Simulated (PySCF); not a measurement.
# B₃ClH₅N: core binding energies at several levels of theory, part 3 of 4

PySCF 2.14.0. Atoms count from 0. Earlier steps stand in the parts before.

## Step 6: Core-electron binding energies: HF, X2C

The job: settings as JSON, then the geometry in Å.

```
{"job": {"kind": "xps", "xc": "HF"}, "charge": 0, "multiplicity": 1}
B      1.970427     0.507575     1.040442
B      0.335056     0.582933     1.326597
Cl    -0.127885     0.950171     3.007205
B     -0.925416     0.328801     0.218725
N     -1.392334     1.296767    -0.664301
H      2.593720     1.500512     0.729219
H      2.600110    -0.524239     1.118751
H     -1.467945    -0.759099     0.191506
H     -2.171848     1.138884    -1.290517
H     -1.019846     2.235971    -0.722342
```

Level: delta-SCF UKS HF, pcX-2 on the ionised atom, pcseg-1 elsewhere, spin-free X2C.

Output:

```text
ground state, core basis on atom 0 (B), 130 functions
  cycle   1  E = -592.12891258  |g| = 3.98e-01
  cycle   2  E = -592.19400929  |g| = 1.39e-01
  cycle   3  E = -592.20131906  |g| = 4.95e-02
  cycle   4  E = -592.20242165  |g| = 7.35e-03
  cycle   5  E = -592.20245262  |g| = 3.31e-03
  cycle   6  E = -592.20245910  |g| = 1.22e-03
  cycle   7  E = -592.20246105  |g| = 4.99e-04
  E(ground) = -592.20246105 Eh
hole in B 1s of atom 0
  cycle   1  E = -584.59824470  |g| = 1.13e+00
  cycle   2  E = -584.88279136  |g| = 4.40e-01
  cycle   3  E = -584.98378597  |g| = 1.16e-01
  cycle   4  E = -584.99188862  |g| = 2.27e-02
  cycle   5  E = -584.99283131  |g| = 1.23e-02
  cycle   6  E = -584.99317790  |g| = 5.14e-03
  cycle   7  E = -584.99324214  |g| = 2.48e-03
  cycle   8  E = -584.99325387  |g| = 1.23e-03
  cycle   9  E = -584.99325801  |g| = 5.46e-04
  cycle  10  E = -584.99325891  |g| = 3.28e-04
  E(ion) = -584.99325891 Eh   <S^2> = 0.7774   hole on atom = 1.000   binding energy = 196.172 eV
ground state, core basis on atom 1 (B), 130 functions
  cycle   1  E = -592.20604044  |g| = 2.57e-02
  cycle   2  E = -592.20613771  |g| = 3.99e-03
  cycle   3  E = -592.20614307  |g| = 1.50e-03
  cycle   4  E = -592.20614385  |g| = 3.22e-04
  E(ground) = -592.20614385 Eh
hole in B 1s of atom 1
  cycle   1  E = -584.58116511  |g| = 1.15e+00
  cycle   2  E = -584.80348481  |g| = 6.05e-01
  cycle   3  E = -584.97323043  |g| = 1.64e-01
  cycle   4  E = -584.98792803  |g| = 2.50e-02
  cycle   5  E = -584.98876137  |g| = 1.31e-02
  cycle   6  E = -584.98909124  |g| = 6.77e-03
  cycle   7  E = -584.98919192  |g| = 3.59e-03
  cycle   8  E = -584.98922759  |g| = 1.74e-03
  cycle   9  E = -584.98923824  |g| = 8.56e-04
  cycle  10  E = -584.98924116  |g| = 3.97e-04
  E(ion) = -584.98924116 Eh   <S^2> = 0.7808   hole on atom = 1.000   binding energy = 196.382 eV
ground state, core basis on atom 2 (Cl), 141 functions
  cycle   1  E = -592.39502291  |g| = 1.15e-01
  cycle   2  E = -592.39519560  |g| = 9.78e-03
  cycle   3  E = -592.39520280  |g| = 2.45e-03
  cycle   4  E = -592.39520374  |g| = 5.80e-04
  cycle   5  E = -592.39520392  |g| = 2.02e-04
  E(ground) = -592.39520392 Eh
hole in Cl 1s of atom 2
  cycle   1  E = -487.19564664  |g| = 5.42e+00
  cycle   2  E = -488.29713288  |g| = 1.14e+00
  cycle   3  E = -488.41237408  |g| = 1.05e-01
  cycle   4  E = -488.41461829  |g| = 1.50e-02
  cycle   5  E = -488.41472181  |g| = 3.87e-03
  cycle   6  E = -488.41473832  |g| = 1.54e-03
  cycle   7  E = -488.41474236  |g| = 5.73e-04
  cycle   8  E = -488.41474312  |g| = 2.34e-04
  E(ion) = -488.41474312 Eh   <S^2> = 0.7527   hole on atom = 1.000   binding energy = 2829.452 eV
hole in Cl 2p of atom 2
  cycle   1  E = -584.37659564  |g| = 1.63e+00
  cycle   2  E = -584.78052560  |g| = 5.56e-01
  cycle   3  E = -584.82743421  |g| = 2.86e-02
  cycle   4  E = -584.82799355  |g| = 1.03e-02
  cycle   5  E = -584.82810346  |g| = 4.91e-03
  cycle   6  E = -584.82813800  |g| = 2.07e-03
  cycle   7  E = -584.82814628  |g| = 7.71e-04
  cycle   8  E = -584.82814745  |g| = 3.74e-04
  E(ion) = -584.82814745 Eh   <S^2> = 0.7584   hole on atom = 1.001   binding energy = 205.910 eV
  2p3/2 = 205.358 eV   2p1/2 = 206.963 eV
ground state, core basis on atom 3 (B), 130 functions
  cycle   1  E = -592.20509907  |g| = 2.59e-02
  cycle   2  E = -592.20520665  |g| = 4.35e-03
  cycle   3  E = -592.20521327  |g| = 1.42e-03
  cycle   4  E = -592.20521406  |g| = 3.87e-04
  E(ground) = -592.20521406 Eh
hole in B 1s of atom 3
  cycle   1  E = -584.61599433  |g| = 1.15e+00
  cycle   2  E = -584.90907797  |g| = 4.94e-01
  cycle   3  E = -585.00897571  |g| = 1.38e-01
  cycle   4  E = -585.01737625  |g| = 3.78e-02
  cycle   5  E = -585.01834634  |g| = 1.54e-02
  cycle   6  E = -585.01896545  |g| = 1.18e-02
  cycle   7  E = -585.01962189  |g| = 1.01e-02
  cycle   8  E = -585.02029402  |g| = 9.21e-03
  cycle   9  E = -585.02121827  |g| = 8.02e-03
  cycle  10  E = -585.02230136  |g| = 5.56e-03
  cycle  11  E = -585.02236115  |g| = 2.52e-03
  cycle  12  E = -585.02244064  |g| = 2.43e-03
  cycle  13  E = -585.02244878  |g| = 6.64e-04
  cycle  14  E = -585.02245227  |g| = 5.81e-04
  cycle  15  E = -585.02245356  |g| = 5.73e-05
  E(ion) = -585.02245356 Eh   <S^2> = 1.0174   hole on atom = 1.000   binding energy = 195.453 eV
ground state, core basis on atom 4 (N), 130 functions
  cycle   1  E = -592.22194851  |g| = 2.74e-02
  cycle   2  E = -592.22199569  |g| = 3.67e-03
  cycle   3  E = -592.22199830  |g| = 2.13e-03
  cycle   4  E = -592.22199918  |g| = 2.90e-04
  E(ground) = -592.22199918 Eh
hole in N 1s of atom 4
  cycle   1  E = -576.64450365  |g| = 1.84e+00
  cycle   2  E = -577.08430465  |g| = 9.76e-01
  cycle   3  E = -577.32953951  |g| = 9.86e-02
  cycle   4  E = -577.33315100  |g| = 2.12e-02
  cycle   5  E = -577.33371399  |g| = 1.05e-02
  cycle   6  E = -577.33388454  |g| = 4.18e-03
  cycle   7  E = -577.33391074  |g| = 1.60e-03
  cycle   8  E = -577.33391482  |g| = 3.63e-04
  E(ion) = -577.33391482 Eh   <S^2> = 0.7750   hole on atom = 1.000   binding energy = 405.125 eV
```

Run time: 25 s. Hardware: 1 thread of Arm Neoverse N1, shared host; peak memory 0.53 GiB.

The holes in one table. −ε is the ground-state orbital energy:

| hole | stands for | environment | ΔSCF (eV; 2p as the shell's mean) | −ε (eV) | ⟨S²⟩ |
| --- | --- | --- | --- | --- | --- |
| B1s on B0 | B0 | boron bonded to B, 2 H | 196.17 | 206.9 | 0.777 |
| B1s on B1 | B1 | boron bonded to 2 B, Cl | 196.38 | 207.5 | 0.781 |
| Cl1s on Cl2 | Cl2 | chlorine bonded to B | 2829.45 | 2862.6 | 0.753 |
| Cl2p on Cl2 | Cl2 | chlorine bonded to B | 205.89 | 218.2 | 0.758 |
| B1s on B3 | B3 | boron bonded to B, N, H | 195.45 (doubtful) | 206.5 | 1.017 |
| N1s on N4 | N4 | nitrogen bonded to B, 2 H | 405.13 | 423.9 | 0.775 |

Doubtful: the ion did not converge, its hole moved, or its ⟨S²⟩ is well above 0.75.

With the spin-orbit splitting: Cl2 2p3/2 205.36, 2p1/2 206.96 eV. The table gives each 2p level as the mean over the whole 2p shell (two parts 2p3/2, one part 2p1/2), which differs a little from the single hole in the log.

## Step 7: Core-electron binding energies: SCAN, X2C

Same as in step 6 but for these lines:

```diff
@@ -1,2 +1,2 @@
-{"job": {"kind": "xps", "xc": "HF"}, "charge": 0, "multiplicity": 1}
+{"job": {"kind": "xps", "basis": "pcX-1"}, "charge": 0, "multiplicity": 1}
 B      1.970427     0.507575     1.040442
```

Level: delta-SCF UKS SCAN, pcX-1 on the ionised atom, pcseg-1 elsewhere, spin-free X2C.

Output:

```text
ground state, core basis on atom 0 (B), 109 functions
  cycle   1  E = -593.72676045  |g| = 3.82e-01
  cycle   2  E = -593.71128822  |g| = 4.78e-01
  cycle   3  E = -593.76373789  |g| = 1.04e-01
  cycle   4  E = -593.76678646  |g| = 1.45e-02
  cycle   5  E = -593.76683469  |g| = 6.59e-03
  cycle   6  E = -593.76685119  |g| = 2.15e-03
  cycle   7  E = -593.76685074  |g| = 7.86e-04
  cycle   8  E = -593.76685237  |g| = 1.84e-04
  E(ground) = -593.77963911 Eh
hole in B 1s of atom 0
  cycle   1  E = -586.15890222  |g| = 1.14e+00
  cycle   2  E = -584.01815691  |g| = 1.93e+00
  cycle   3  E = -586.27299592  |g| = 7.09e-01
  cycle   4  E = -586.53277493  |g| = 2.38e-01
  cycle   5  E = -586.40032214  |g| = 4.63e-01
  cycle   6  E = -586.57104556  |g| = 4.16e-02
  cycle   7  E = -586.56897422  |g| = 8.74e-02
  cycle   8  E = -586.57108551  |g| = 7.49e-02
  cycle   9  E = -586.57243338  |g| = 6.42e-02
  cycle  10  E = -586.57513591  |g| = 3.38e-02
  cycle  11  E = -586.57602539  |g| = 6.09e-03
  cycle  12  E = -586.57600725  |g| = 9.41e-03
  cycle  13  E = -586.57606160  |g| = 4.08e-03
  cycle  14  E = -586.57607211  |g| = 6.03e-04
  cycle  15  E = -586.57607330  |g| = 3.29e-04
  E(ion) = -586.58739085 Eh   <S^2> = 1.2127   hole on atom = 1.000   binding energy = 195.711 eV
ground state, core basis on atom 1 (B), 109 functions
  cycle   1  E = -593.76708383  |g| = 2.16e-02
  cycle   2  E = -593.76704592  |g| = 1.69e-02
  cycle   3  E = -593.76711260  |g| = 8.63e-03
  cycle   4  E = -593.76713367  |g| = 2.20e-03
  cycle   5  E = -593.76713401  |g| = 3.97e-04
  E(ground) = -593.77955368 Eh
hole in B 1s of atom 1
  cycle   1  E = -586.14255767  |g| = 1.16e+00
  cycle   2  E = -583.82521379  |g| = 2.07e+00
  cycle   3  E = -586.30870731  |g| = 6.97e-01
  cycle   4  E = -586.52816266  |g| = 2.57e-01
  cycle   5  E = -586.55126503  |g| = 1.40e-01
  cycle   6  E = -586.56139128  |g| = 3.87e-02
  cycle   7  E = -586.56234179  |g| = 1.69e-02
  cycle   8  E = -586.56256686  |g| = 6.30e-03
  cycle   9  E = -586.56259677  |g| = 3.34e-03
  cycle  10  E = -586.56260748  |g| = 1.10e-03
  cycle  11  E = -586.56260871  |g| = 4.46e-04
  E(ion) = -586.57256235 Eh   <S^2> = 0.7878   hole on atom = 1.000   binding energy = 196.112 eV
ground state, core basis on atom 2 (Cl), 121 functions
  cycle   1  E = -593.94977418  |g| = 3.14e-01
  cycle   2  E = -593.94994237  |g| = 2.82e-02
  cycle   3  E = -593.94995096  |g| = 9.62e-03
  cycle   4  E = -593.94995471  |g| = 4.56e-03
  cycle   5  E = -593.94996009  |g| = 7.82e-04
  cycle   6  E = -593.94995945  |g| = 1.38e-04
  E(ground) = -593.94514048 Eh
hole in Cl 1s of atom 2
  cycle   1  E = -488.75008965  |g| = 5.47e+00
  cycle   2  E = -489.32168861  |g| = 2.09e+00
  cycle   3  E = -489.75918377  |g| = 7.14e-01
  cycle   4  E = -489.93006483  |g| = 3.53e-01
  cycle   5  E = -489.97945165  |g| = 1.74e-01
  cycle   6  E = -489.99460049  |g| = 2.69e-02
  cycle   7  E = -489.99491273  |g| = 1.20e-02
  cycle   8  E = -489.99499822  |g| = 4.19e-03
  cycle   9  E = -489.99501073  |g| = 1.13e-03
  cycle  10  E = -489.99501129  |g| = 3.24e-04
  E(ion) = -489.99971983 Eh   <S^2> = 0.7523   hole on atom = 1.000   binding energy = 2828.499 eV
hole in Cl 2p of atom 2
  cycle   1  E = -585.88491306  |g| = 1.70e+00
  cycle   2  E = -585.95574069  |g| = 1.18e+00
  cycle   3  E = -586.30889443  |g| = 2.59e-01
  cycle   4  E = -586.32590047  |g| = 2.03e-01
  cycle   5  E = -586.34542608  |g| = 5.29e-02
  cycle   6  E = -586.34710818  |g| = 8.88e-03
  cycle   7  E = -586.34715292  |g| = 2.37e-03
  cycle   8  E = -586.34715501  |g| = 1.02e-03
  cycle   9  E = -586.34715525  |g| = 3.40e-04
  E(ion) = -586.35292294 Eh   <S^2> = 0.7516   hole on atom = 1.001   binding energy = 206.595 eV
  2p3/2 = 206.004 eV   2p1/2 = 207.646 eV
ground state, core basis on atom 3 (B), 109 functions
  cycle   1  E = -593.76834829  |g| = 2.28e-02
  cycle   2  E = -593.76834934  |g| = 1.27e-02
  cycle   3  E = -593.76837590  |g| = 7.13e-03
  cycle   4  E = -593.76839047  |g| = 2.25e-03
  cycle   5  E = -593.76839057  |g| = 3.49e-04
  E(ground) = -593.78026985 Eh
hole in B 1s of atom 3
  cycle   1  E = -586.17782876  |g| = 1.16e+00
  cycle   2  E = -584.34328094  |g| = 1.82e+00
  cycle   3  E = -586.34823356  |g| = 5.76e-01
  cycle   4  E = -586.51177814  |g| = 3.84e-01
  cycle   5  E = -586.57521434  |g| = 1.55e-01
  cycle   6  E = -586.58597105  |g| = 4.44e-02
  cycle   7  E = -586.58719331  |g| = 1.88e-02
  cycle   8  E = -586.58749633  |g| = 7.44e-03
  cycle   9  E = -586.58760495  |g| = 4.96e-03
  cycle  10  E = -586.58766973  |g| = 3.00e-03
  cycle  11  E = -586.58770604  |g| = 1.54e-03
  cycle  12  E = -586.58771129  |g| = 7.04e-04
  cycle  13  E = -586.58771328  |g| = 2.17e-04
  E(ion) = -586.59924654 Eh   <S^2> = 0.8203   hole on atom = 1.000   binding energy = 195.406 eV
ground state, core basis on atom 4 (N), 109 functions
  cycle   1  E = -593.76912792  |g| = 3.59e-02
  cycle   2  E = -593.76854140  |g| = 6.04e-02
  cycle   3  E = -593.76934443  |g| = 4.15e-03
  cycle   4  E = -593.76934705  |g| = 1.10e-03
  cycle   5  E = -593.76934806  |g| = 2.27e-04
  E(ground) = -593.77849499 Eh
hole in N 1s of atom 4
  cycle   1  E = -578.17228695  |g| = 1.85e+00
  cycle   2  E = -576.07183006  |g| = 2.33e+00
  cycle   3  E = -578.60559635  |g| = 6.47e-01
  cycle   4  E = -578.83493234  |g| = 2.08e-01
  cycle   5  E = -578.85296056  |g| = 1.32e-01
  cycle   6  E = -578.86413579  |g| = 3.51e-02
  cycle   7  E = -578.86494534  |g| = 9.53e-03
  cycle   8  E = -578.86500293  |g| = 2.06e-03
  cycle   9  E = -578.86500681  |g| = 7.60e-04
  cycle  10  E = -578.86500623  |g| = 2.45e-04
  E(ion) = -578.87277701 Eh   <S^2> = 0.7637   hole on atom = 1.000   binding energy = 405.605 eV
```

Run time: 33 s. Hardware: 1 thread of Arm Neoverse N1, shared host; peak memory 0.53 GiB.

Binding energies by hole, beside the orbital energy of the ground state; the difference holds orbital relaxation and, for a density functional, its self-interaction error:

```
       hole  stands for                environment  ΔSCF (eV; 2p as the shell's mean)  −ε (eV)   ⟨S²⟩
  B1s on B0          B0     boron bonded to B, 2 H                  195.71 (doubtful)    180.1  1.213
  B1s on B1          B1    boron bonded to 2 B, Cl                             196.11    180.5  0.788
Cl1s on Cl2         Cl2       chlorine bonded to B                            2828.50   2763.7  0.752
Cl2p on Cl2         Cl2       chlorine bonded to B                             206.55    193.4  0.752
  B1s on B3          B3    boron bonded to B, N, H                             195.41    179.6  0.820
  N1s on N4          N4  nitrogen bonded to B, 2 H                             405.61    386.3  0.764
```

Doubtful: the ion did not converge, its hole moved, or its ⟨S²⟩ is well above 0.75.

With the spin-orbit splitting: Cl2 2p3/2 206.00, 2p1/2 207.65 eV. The table gives each 2p level as the mean over the whole 2p shell (two parts 2p3/2, one part 2p1/2), which differs a little from the single hole in the log.

[end of part 3 of 4]
